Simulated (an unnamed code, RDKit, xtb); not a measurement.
# Which structure has the formula CH7AlBN+?

Given the formula CH7AlBN+ (charge +1, odd number of electrons) and nothing else, which arrangement of the atoms is the most stable in the gas at 298.15 K, and what are its properties?

Plan: many cheap relaxations first (GFN2-xTB), then density-functional screening, relaxation at PBE0-D3(BJ)/def2-SVP, vibrations and a final energy. The numbers are computed, not measured.

5 further runs of the same task are left out: 5 set aside as unsound or not needed.

## Step 1: Candidates

All bonding patterns within simple valence rules are listed by program: one Lewis structure each, at most two rings and one unusual centre or charged pair. O–O, O–halogen and N–halogen bonds and N–N–N chains are not drawn. That gives 73 candidates.

c002 [BH+][CH][NH2+][AlH3-]; c016 [BH+][AlH2-][NH2+][CH2]; c018 [BH3-][CH+][NH2+][AlH]; c034 [BH3-][Al+][CH][NH3+]; c035 [CH2][NH2+][BH2-][AlH+]; c052 [CH2][B+][AlH2-][NH3+]; c058 [BH2][AlH][CH][NH3+]; c081 [BH3-][C+]([NH3+])[AlH]; c092 [CH2]B[NH2+][AlH2]; c116 B[NH2+][AlH][CH2]; c134 B[N@H+](C)[AlH]; c170 [NH3+][CH][B+][AlH3-]; c181 B[N@H+]([CH2])[AlH2]; c192 B[CH][AlH][NH3+]; c210 [NH3+]B[CH][AlH2]; c223 [BH][N@H+](C)[AlH2]; c245 [NH3+][B][CH2][AlH2]; c262 B[NH2+][CH2][AlH]; c265 [NH3+]B[CH2][AlH]; c268 [BH+][NH2+][AlH2-][CH2]; c276 [NH3+][CH][BH][AlH2]; c280 B[C@H]([NH3+])[AlH]; c287 [CH2][AlH][BH][NH3+]; c289 [BH3-][Al+][NH2+][CH2]; c291 [CH2][B@H-]([NH3+])[AlH+]; c301 [BH]C[NH2+][AlH2]; c349 B[CH2][Al][NH3+]; c352 C[NH2+][BH][AlH]; c356 [CH2][BH][AlH][NH3+]; c360 C[B][AlH][NH3+]; c392 [CH2][Al+][BH2-][NH3+]; c450 [BH][NH2+][AlH][CH3]; c454 [BH][AlH][NH2+]C; c474 [BH2][Al][NH2+]C; c478 [BH][C@H]([NH3+])[AlH2]; c482 [CH2][B+][NH2+][AlH3-]; c488 BC[NH2+][AlH]; c499 [NH3+]C[B][AlH2]; c516 [CH2][B]([NH3+])[AlH2]; c523 [CH3][Al][BH][NH3+]; and 33 more.

Candidates are built by distance geometry, with a force field where one applies, in up to four conformers (letters a to d). 6 starts with atoms placed at random are added, to find patterns that the rules miss.

## Step 2: Cheap relaxation of all starts

All 194 starts are relaxed the same way. One of them, c310 (atoms placed at random), in full:

File start.xyz:

```xyz
11
c310
C     -0.050880     1.646190    -0.246650
Al     1.128400     0.397800    -0.154900
B     -1.703000     0.476610     0.220010
N     -1.053940     1.898180     0.548660
H      0.596760    -1.609960    -0.347090
H      2.344520    -0.047060     0.787590
H      0.660140     1.918750     0.744410
H     -2.156010    -0.428950     0.838940
H      1.198350     0.169870    -2.304780
H     -1.144650    -0.016000    -0.693570
H      2.272600     0.634440    -1.097710
```

On the command line:

```console
$ xtb start.xyz --gfn 2 --opt --chrg 1 --uhf 1
```

Log, shortened:

```text
* xtb version 6.7.1
[...]
          :  # basis functions                  29          :
[...]
          :  # electrons                        21          :
[...]
          :  Hamiltonian                  GFN2-xTB          :
[...]
          :  net charge                          1          :
          :  unpaired electrons                  1          :
[...]
   *** convergence criteria satisfied after 24 iterations ***
[...]
   *** GEOMETRY OPTIMIZATION CONVERGED AFTER 54 ITERATIONS ***
[...]
   *** convergence criteria satisfied after 3 iterations ***
[...]
         ::                     SUMMARY                     ::
         :::::::::::::::::::::::::::::::::::::::::::::::::::::
         :: total energy             -10.421363963858 Eh    ::
         :: gradient norm              0.000777228197 Eh/a0 ::
         :: HOMO-LUMO gap              2.518735782248 eV    ::
         ::.................................................::
         :: SCC energy               -10.591091056928 Eh    ::
         :: -> isotropic ES            0.126734639358 Eh    ::
         :: -> anisotropic ES         -0.011226312650 Eh    ::
         :: -> anisotropic XC          0.011440351746 Eh    ::
         :: -> dispersion             -0.004162092088 Eh    ::
         :: repulsion energy           0.169727093070 Eh    ::
         :: add. restraining           0.000000000000 Eh    ::
         :: total charge               1.000000000001 e     ::
         :::::::::::::::::::::::::::::::::::::::::::::::::::::
[...]
        11        1.0001           -0.5658736             -15.3982 (HOMO)
        12                         -0.4733117             -12.8795 (LUMO)
[...]
          | TOTAL ENERGY              -10.421363963858 Eh   |
          | GRADIENT NORM               0.000777228197 Eh/α |
          | HOMO-LUMO GAP               2.518735782248 eV   |
           -------------------------------------------------
[...]
```

## Step 3: Distinct minima at GFN2-xTB

194 of the 194 relaxations converged; 104 ended on a minimum already found. 90 distinct structures remain, the lowest 22 here:

```tsv
label	start	SMILES after	spin	energy (kcal/mol)	note
c907	random	[CH3][BH][NH][AlH2] ‡	doublet	0.0	
c818b	drawn	[CH3][Al]1[BH2][NH2]1 ‡	doublet	1.9	bonds changed
c989b	drawn	CB[NH2+][AlH]	doublet	10.4	
c818c	drawn	B[NH2+][Al][CH3]	doublet	11.2	
c989a	drawn	CB[NH2+][AlH]	doublet	11.2	
c757b	drawn	[CH3][B]([NH2])[AlH2] ‡	doublet	11.2	bonds changed
c223a	drawn	[CH3][NH][BH][AlH2] ‡	doublet	11.4	bonds changed
c450c	drawn	[CH3][AlH][BH][NH2] ‡	doublet	12.4	bonds changed
c134b	drawn	B[N@H+](C)[AlH]	doublet	12.8	
c181b	drawn	[BH2][NH][CH2][AlH2] ‡	doublet	13.7	bonds changed
c268a	drawn	[BH]1[CH2][AlH2][NH2]1 ‡	doublet	14.3	bonds changed
c450b	drawn	[CH3][AlH][BH][NH2] ‡	doublet	14.9	bonds changed
c602a	drawn	[BH2]1[CH2][NH2][AlH]1 ‡	doublet	15.9	bonds changed
c637b	drawn	[BH2]1[CH2][AlH][NH2]1 ‡	doublet	16.8	bonds changed
c637a	drawn	[CH2]B[NH2+][AlH2]	doublet	19.4	bonds changed
c092a	drawn	[CH2]B[NH2+][AlH2]	doublet	19.4	
c035b	drawn	[BH2]1[NH2][CH2][AlH]1 ‡	doublet	23.5	bonds changed
c018c	drawn	[NH2][CH][BH2][AlH2] ‡	doublet	24.8	bonds changed
c482b	drawn	[NH2][AlH]1[BH2][CH2]1 ‡	doublet	25.2	bonds changed
c265a	drawn	[NH3+]B[CH2][AlH]	doublet	27.4	
c739b	drawn	[AlH2][BH]1[CH2][NH2]1 ‡	doublet	27.9	bonds changed
c116a	drawn	B[NH2+][AlH][CH2]	doublet	28.0
```

‡ marks the bonded skeleton alone, with all bonds drawn single: no Lewis structure was assigned that passes a check against the bond lengths.

GFN2-xTB has no spin polarisation, so it can't rank spin states and is rough for open shells.

## Step 4: Single points on the low minima

A choice of the minima (the low ones first, few conformers of a pattern, up to a cap) and the lowest that fell apart get a single point at r2SCAN-D4/def2-SVP on the tight-binding geometry, and one at HF/STO-3G for comparison. Within 30 kcal/mol but not screened, among others: c035b, c018c, c482b, c265a, c739b, c116a, c812c, c289a, c002a, c116b and 3 more. The first, c907:

File input.yaml:

```yaml
crystal:
  periodic: [false, false, false]
  atoms:
    - {symbol: C, position_ang: [-1.472983, 0.843420, -0.474726]}
    - {symbol: Al, position_ang: [0.925772, -1.109735, 1.017487]}
    - {symbol: B, position_ang: [-0.006002, 0.703942, -1.043156]}
    - {symbol: "N", position_ang: [1.004289, -0.057645, -0.505714]}
    - {symbol: H, position_ang: [0.167328, 1.343674, -2.023237]}
    - {symbol: H, position_ang: [2.207537, -1.872690, 1.431020]}
    - {symbol: H, position_ang: [-1.718275, 1.868168, -0.204493]}
    - {symbol: H, position_ang: [1.922077, -0.081892, -0.953790]}
    - {symbol: H, position_ang: [-2.228827, 0.517598, -1.185942]}
    - {symbol: H, position_ang: [-1.510195, 0.205771, 0.421319]}
    - {symbol: H, position_ang: [-0.368981, -1.228630, 1.859392]}
basis:
  gaussian: {orbitals: def2-SVP}
total_charge: 1
magnetization: {spin_polarized: true, initial_magnetization: 1}
hamiltonian: {xc: {name: r2SCAN}, dispersion: d4}
scf: {lower_state_search: off}
```

On the command line:

```console
$ dft run input.yaml --threads 2 --pin off --max-ram 4350MiB --events-out events.jsonl --progress --plain --runs-dir runs
```

Log, shortened:

```text
Warning: RAYON_NUM_THREADS=2 ignored (pool sized by the plan → 2); use --threads N
Functional definition: r2SCAN
  name "r2SCAN"
[...]
1083 factors; their error is unknown
[...]
mean field -9898.76461774 eV, -363.7728900784 hartree, gradient 2.7e-6 eV, S^2 0.755232; 0 other end points of the search recorded, 0 dependent functions left out
reference -9898.76463217 eV, -363.7728906087 hartree; 19, 18 occupied and 76, 77 virtual orbitals, 1083 factors
Total energy: -9898.80405783 eV, -363.7743394747 hartree
Checks for a lower state left out: stability, starts, cluster_reference, orbital_swaps, neighbouring_geometries, increment
```

Wall time 4.5 s (2 threads of Arm Neoverse V1, shared host).

Relative energies in kcal/mol, each column from its lowest structure that stays in one piece:

```tsv
label	SMILES	spin	GFN2-xTB	HF/STO-3G	r2SCAN-D4/def2-SVP
c989a	CB[NH2+][AlH]	doublet	11.2	0.0	0.0
c989b	CB[NH2+][AlH]	doublet	10.4	2.8	0.1
c818b	[CH3][Al]1[BH2][NH2]1 ‡	doublet	1.9	12.8	3.5
c637b	[BH2]1[CH2][AlH][NH2]1 ‡	doublet	16.8	22.1	14.9
c637a	[CH2]B[NH2+][AlH2]	doublet	19.4	5.9	15.4
c092a	[CH2]B[NH2+][AlH2]	doublet	19.4	6.8	15.9
c818c	B[NH2+][Al][CH3]	doublet	11.2	26.8	20.0
c757b	[CH3][B]([NH2])[AlH2] ‡	doublet	11.2	50.2	21.0
c268a	[BH]1[CH2][AlH2][NH2]1 ‡	doublet	14.3	31.6	21.6
c450b	[CH3][AlH][BH][NH2] ‡	doublet	14.9	42.6	22.1
c450c	[CH3][AlH][BH][NH2] ‡	doublet	12.4	44.1	22.3
c134b	B[N@H+](C)[AlH]	doublet	12.8	20.5	25.6
c602a	[BH2]1[CH2][NH2][AlH]1 ‡	doublet	15.9	35.2	29.9
c907	[CH3][BH][NH][AlH2] ‡	doublet	0.0	35.4	32.3
c181b	[BH2][NH][CH2][AlH2] ‡	doublet	13.7	53.3	41.6
c223a	[CH3][NH][BH][AlH2] ‡	doublet	11.4	64.1	45.4
c198	[C][N][AlH]12[H][BH2]1[H]2.[H][H] ‡	doublet	83.5	164.4	132.1
```

‡ marks the bonded skeleton alone, with all bonds drawn single: no Lewis structure was assigned that passes a check against the bond lengths.

Measured from c989a, GFN2-xTB misplaces c223a by 45 kcal/mol against r2SCAN-D4/def2-SVP, so minima dropped on its energies alone could hide the lowest isomer.

## Step 5: Patterns that tight binding lost

Some ordinary bonding patterns rearranged or fell apart under GFN2-xTB. Their starts are relaxed at r2SCAN-D4/def2-SVP instead (label ending in r). The first, c181ar:

File input.yaml:

```yaml
crystal:
  periodic: [false, false, false]
  atoms:
    - {symbol: C, position_ang: [-0.391415, -3.020351, 1.117169]}
    - {symbol: Al, position_ang: [0.403486, -0.598914, -0.096474]}
    - {symbol: B, position_ang: [-2.095960, -1.859483, -0.123877]}
    - {symbol: "N", position_ang: [-0.638898, -2.255556, -0.078403]}
    - {symbol: H, position_ang: [-2.617083, -1.258822, 0.679546]}
    - {symbol: H, position_ang: [-2.762748, -2.188632, -1.092464]}
    - {symbol: H, position_ang: [-0.359159, -2.790325, -0.944930]}
    - {symbol: H, position_ang: [-0.585470, -2.438545, 2.049295]}
    - {symbol: H, position_ang: [0.662901, -3.449107, 1.087320]}
    - {symbol: H, position_ang: [1.397931, -0.284877, 1.098908]}
    - {symbol: H, position_ang: [0.304058, 0.457167, -1.305557]}
basis:
  gaussian:
    orbitals: def2-SVP
total_charge: 1
hamiltonian:
  xc: {name: r2SCAN}
  dispersion: d4
magnetization:
  spin_polarized: true
  initial_magnetization: 1
relax:
  f_tol: 0.01
```

On the command line:

```console
$ dft run input.yaml --threads 2 --pin off --max-ram 4350MiB --events-out events.jsonl --progress --plain --runs-dir runs
```

Log, shortened:

```text
Warning: RAYON_NUM_THREADS=2 ignored (pool sized by the plan → 2); use --threads N
[...]
[... 2 set-up lines as earlier in the session ...]
[...]
1083 factors; their error is unknown
[...]
mean field -9897.55022307 eV, -363.7282618974 hartree, gradient 4.9e-5 eV, S^2 0.754538; 0 other end points of the search recorded, 0 dependent functions left out
[...]
reference -9897.55023751 eV, -363.7282624279 hartree; 19, 18 occupied and 76, 77 virtual orbitals, 1083 factors
[...]
Atom 6 at    -0.153943    -3.015059    -0.709654 Å, force    -0.003286    -0.002058     0.002754 eV/Å
Atom 7 at    -0.969182    -2.057453     2.014834 Å, force    -0.004551    -0.000370     0.001470 eV/Å
Atom 8 at     0.538552    -3.125900     1.540179 Å, force     0.003253     0.000216     0.000655 eV/Å
Atom 9 at     1.900343    -1.007599    -0.391698 Å, force    -0.000550     0.000486    -0.001008 eV/Å
Atom 10 at    -0.494722     0.554734     0.496190 Å, force     0.001471    -0.002718    -0.000859 eV/Å
Dipole moment:     0.214123    -0.217871     0.086461 e Å
```

It took 2.3 min on 2 threads of Arm Neoverse V1, shared host.

Energies at r2SCAN-D4/def2-SVP after that relaxation, from the lowest structure of the screen (which was not relaxed at this level):

```tsv
label	SMILES	spin	energy (kcal/mol)
c181ar	[BH2][NH]1[CH2][AlH2]1 ‡	doublet	33.6
c223ar	[CH3][NH]1[BH2][AlH]1 ‡	doublet	18.7
c245ar	[NH3+][B][CH2][AlH2]	doublet	31.1
```

‡ marks the bonded skeleton alone, with all bonds drawn single: no Lewis structure was assigned that passes a check against the bond lengths.

## Step 6: Refinement at PBE0-D3(BJ)/def2-SVP

6 candidates are relaxed at PBE0-D3(BJ)/def2-SVP (chosen among the lowest in one piece). The first, c989a:

File input.yaml:

```yaml
crystal:
  periodic: [false, false, false]
  atoms:
    - {symbol: C, position_ang: [2.428433, -0.255334, -0.299679]}
    - {symbol: Al, position_ang: [-1.081485, -1.045178, -0.043114]}
    - {symbol: B, position_ang: [1.378088, -0.156966, -1.432692]}
    - {symbol: N, position_ang: [0.006329, 0.305167, -1.035612]}
    - {symbol: H, position_ang: [2.574642, 0.682513, 0.237698]}
    - {symbol: H, position_ang: [3.407075, -0.598783, -0.620043]}
    - {symbol: H, position_ang: [2.067742, -0.957291, 0.462185]}
    - {symbol: H, position_ang: [1.537578, -0.485031, -2.540761]}
    - {symbol: H, position_ang: [0.094254, 1.080443, -0.367599]}
    - {symbol: H, position_ang: [-0.511233, 0.666691, -1.847557]}
    - {symbol: H, position_ang: [-0.399168, -1.499992, 1.274437]}
basis:
  gaussian: {orbitals: def2-SVP}
total_charge: 1
magnetization: {spin_polarized: true, initial_magnetization: 1}
hamiltonian: {xc: {name: PBE0}, dispersion: d3bj}
relax: {f_tol: 0.003}
```

On the command line:

```console
$ dft run input.yaml --threads 2 --pin off --max-ram 4350MiB --events-out events.jsonl --progress --plain --runs-dir runs
```

Log, shortened:

```text
Warning: RAYON_NUM_THREADS=2 ignored (pool sized by the plan → 2); use --threads N
[...]
Functional definition: PBE0
  name "PBE0"
[...]
1042 factors; integrals over basis functions are off by at most 2.9e-4 eV
[...]
mean field -9895.78165212 eV, -363.6632681137 hartree, gradient 6.2e-5 eV, S^2 0.752078; 0 other end points of the search recorded, 0 dependent functions left out
[...]
Atom 6 at     2.788099    -1.175980     0.208674 Å, force     0.000520    -0.000657     0.000452 eV/Å
Atom 7 at     1.191919    -1.227774    -2.011568 Å, force    -0.000132    -0.000020     0.000384 eV/Å
Atom 8 at     0.227817     1.398411    -0.610927 Å, force    -0.000448    -0.000731    -0.000091 eV/Å
Atom 9 at    -0.426268     0.643773    -1.931118 Å, force    -0.000420    -0.000615     0.000069 eV/Å
Atom 10 at    -0.475797    -1.877921     0.575811 Å, force     0.000553     0.000646    -0.000901 eV/Å
Dipole moment:    -0.583587     0.380467    -0.086499 e Å
```

Wall time 78 s (2 threads of Arm Neoverse V1, shared host).

Energy change by step (eV): 0.0000, -0.0816, -0.0940, -0.1063, -0.1143, -0.1206, -0.1437, -0.0739, -0.1547, -0.1577, -0.1608, -0.1696, -0.1743, -0.1756, -0.1811, -0.0671, -0.1825, -0.1829, -0.1832, -0.1832, -0.1832.

After the run. Bond lengths: C1–B3 1.538 Å, Al2–N4 2.041 Å, B3–N4 1.504 Å, C1–H5 1.100 Å, C1–H6 1.109 Å, C1–H7 1.103 Å, B3–H8 1.204 Å, N4–H9 1.027 Å, N4–H10 1.027 Å, Al2–H11 1.590 Å. Some angles: C1–B3–N4 121.0°, Al2–N4–B3 105.6°, C1–B3–H8 124.8°, N4–B3–H8 114.1°, B3–C1–H5 117.2°, B3–C1–H6 106.5°, B3–C1–H7 110.8°, Al2–N4–H9 108.7°, Al2–N4–H10 107.8°, B3–N4–H9 113.8°.

## Step 7: After refinement

```tsv
label	spin	r2SCAN-D4/def2-SVP (kcal/mol)	PBE0-D3(BJ)/def2-SVP, relaxed (kcal/mol)	time	note
c989a	doublet	0.0	0.0	78 s	
c989b	doublet	0.1	0.0	55 s	same minimum as c989a
c818b	doublet	3.5	4.3	83 s	rearranged to B[NH2+][Al][CH3]
c637b	doublet	14.9	12.3	65 s	rearranged to [H]1[BH]23[CH2][AlH]12[NH2]3 ‡
c637a	doublet	15.4	16.8	88 s	
c092a	doublet	15.9	16.8	91 s	same minimum as c637a
```

‡ marks the bonded skeleton alone, with all bonds drawn single: no Lewis structure was assigned that passes a check against the bond lengths.

c989a: Bond lengths: C1–B3 1.538 Å, Al2–N4 2.041 Å, B3–N4 1.504 Å, C1–H5 1.100 Å, C1–H6 1.109 Å, C1–H7 1.103 Å, B3–H8 1.204 Å, N4–H9 1.027 Å, N4–H10 1.027 Å, Al2–H11 1.590 Å. Some angles: C1–B3–N4 121.0°, Al2–N4–B3 105.6°, C1–B3–H8 124.8°, N4–B3–H8 114.1°, B3–C1–H5 117.2°, B3–C1–H6 106.5°, B3–C1–H7 110.8°, Al2–N4–H9 108.7°, Al2–N4–H10 107.8°, B3–N4–H9 113.8°.

c989b: Bond lengths: C1–B3 1.538 Å, Al2–N4 2.041 Å, B3–N4 1.504 Å, C1–H5 1.103 Å, C1–H6 1.109 Å, C1–H7 1.100 Å, B3–H8 1.204 Å, N4–H9 1.027 Å, N4–H10 1.027 Å, Al2–H11 1.590 Å. Some angles: C1–B3–N4 121.0°, Al2–N4–B3 105.6°, C1–B3–H8 124.9°, N4–B3–H8 114.1°, B3–C1–H5 110.9°, B3–C1–H6 106.5°, B3–C1–H7 117.2°, Al2–N4–H9 107.8°, Al2–N4–H10 108.7°, B3–N4–H9 113.3°.

c818b: Bond lengths: C1–Al2 1.942 Å, Al2–N4 2.108 Å, B3–N4 1.474 Å, B3–H5 1.200 Å, B3–H6 1.200 Å, N4–H7 1.026 Å, N4–H8 1.026 Å, C1–H9 1.104 Å, C1–H10 1.100 Å, C1–H11 1.104 Å. Some angles: C1–Al2–N4 106.8°, Al2–N4–B3 103.0°, Al2–C1–H9 109.9°, Al2–C1–H10 111.1°, Al2–C1–H11 110.0°, Al2–N4–H7 106.4°, Al2–N4–H8 106.4°, B3–N4–H7 115.6°, B3–N4–H8 115.6°, N4–B3–H5 117.4°.

c637b: Bond lengths: C1–B3 1.629 Å, Al2–B3 2.031 Å, Al2–N4 1.910 Å, B3–N4 1.586 Å, C1–H5 1.101 Å, C1–H6 1.098 Å, B3–H7 1.215 Å, B3–H8 1.300 Å, N4–H9 1.023 Å, N4–H10 1.022 Å, Al2–H11 1.554 Å. Some angles: C1–B3–Al2 71.0°, C1–B3–N4 106.0°, Al2–B3–N4 62.3°, B3–Al2–N4 47.3°, Al2–N4–B3 70.3°, C1–B3–H7 110.9°, C1–B3–H8 106.0°, Al2–B3–H7 170.6°, Al2–B3–H8 63.1°, N4–B3–H7 124.2°.

## Step 8: Harmonic analysis of the finalists

The lowest few in one piece go on as finalists (c637a drops out). Harmonic vibrations at PBE0-D3(BJ)/def2-SVP test each finalist and give the zero-point energy and the thermal terms. The first, c989a:

File input.yaml:

```yaml
crystal:
  periodic: [false, false, false]
  atoms:
    - {symbol: C, position_ang: [2.462898, -0.206031, -0.203887]}
    - {symbol: Al, position_ang: [-1.245608, -0.547723, 0.168641]}
    - {symbol: B, position_ang: [1.265882, -0.389239, -1.151415]}
    - {symbol: N, position_ang: [0.044125, 0.480072, -1.033217]}
    - {symbol: H, position_ang: [2.351951, 0.525069, 0.610075]}
    - {symbol: H, position_ang: [3.317238, 0.113582, -0.833807]}
    - {symbol: H, position_ang: [2.788099, -1.175980, 0.208674]}
    - {symbol: H, position_ang: [1.191919, -1.227774, -2.011568]}
    - {symbol: H, position_ang: [0.227817, 1.398411, -0.610927]}
    - {symbol: H, position_ang: [-0.426268, 0.643773, -1.931118]}
    - {symbol: H, position_ang: [-0.475797, -1.877921, 0.575811]}
basis:
  gaussian:
    orbitals: def2-SVP
total_charge: 1
scf:
  lower_state_search: "off"
hamiltonian:
  xc: {name: PBE0}
  dispersion: d3bj
phonons: {}
magnetization:
  spin_polarized: true
  initial_magnetization: 1
```

On the command line:

```console
$ dft run input.yaml --threads 2 --pin off --max-ram 4350MiB --events-out events.jsonl --progress --plain --runs-dir runs
```

Log, shortened:

```text
Warning: RAYON_NUM_THREADS=2 ignored (pool sized by the plan → 2); use --threads N
[... 2 set-up lines as earlier in the session ...]
[...]
1041 factors; integrals over basis functions are off by at most 2.7e-4 eV
[...]
mean field -9895.96696322 eV, -363.6700781711 hartree, gradient 7.9e-6 eV, S^2 0.752489; 0 other end points of the search recorded, 0 dependent functions left out
[...]
Atom 10 at    -0.475797    -1.877921     0.575811 Å, force     0.000522     0.000616    -0.000903 eV/Å
Dipole moment:    -0.583587     0.380467    -0.086500 e Å
Vibrations: 82.52 116.96 144.43 174.29 352.62 450.52 540.03 603.36 733.93 770.17 892.03 919.19 1019.85 1055.30 1097.43 1242.76 1332.07 1400.80 1434.16 1579.85 1909.72 2681.47 3035.28 3116.31 3168.91 3458.27 3534.44 cm⁻¹, zero-point energy 2.284202 eV
Checks for a lower state left out: stability, starts, cluster_reference, orbital_swaps, neighbouring_geometries, increment
```

It took 2.2 min on 2 threads of Arm Neoverse V1, shared host.

## Step 9: Thermal terms of the finalists

At 298.15 K and 1 atm, ideal gas, rigid rotor and harmonic oscillator:

```tsv
label	SMILES	spin	point group	lowest mode (cm⁻¹)	zero-point (kcal/mol)	G − E (kcal/mol)
c989a	CB[NH2+][AlH]	doublet	C1	83	52.7	32.8
c818b	B[NH2+][Al][CH3]	doublet	Cs	38	53.2	32.8
c637b	[H]1[BH]23[CH2][AlH]12[NH2]3 ‡	doublet	C1	269	51.8	33.6
```

Chiral structures get −RT ln 2 for their mirror image.

‡ marks the bonded skeleton alone, with all bonds drawn single: no Lewis structure was assigned that passes a check against the bond lengths.

(Part 1 of 2 ends here.)
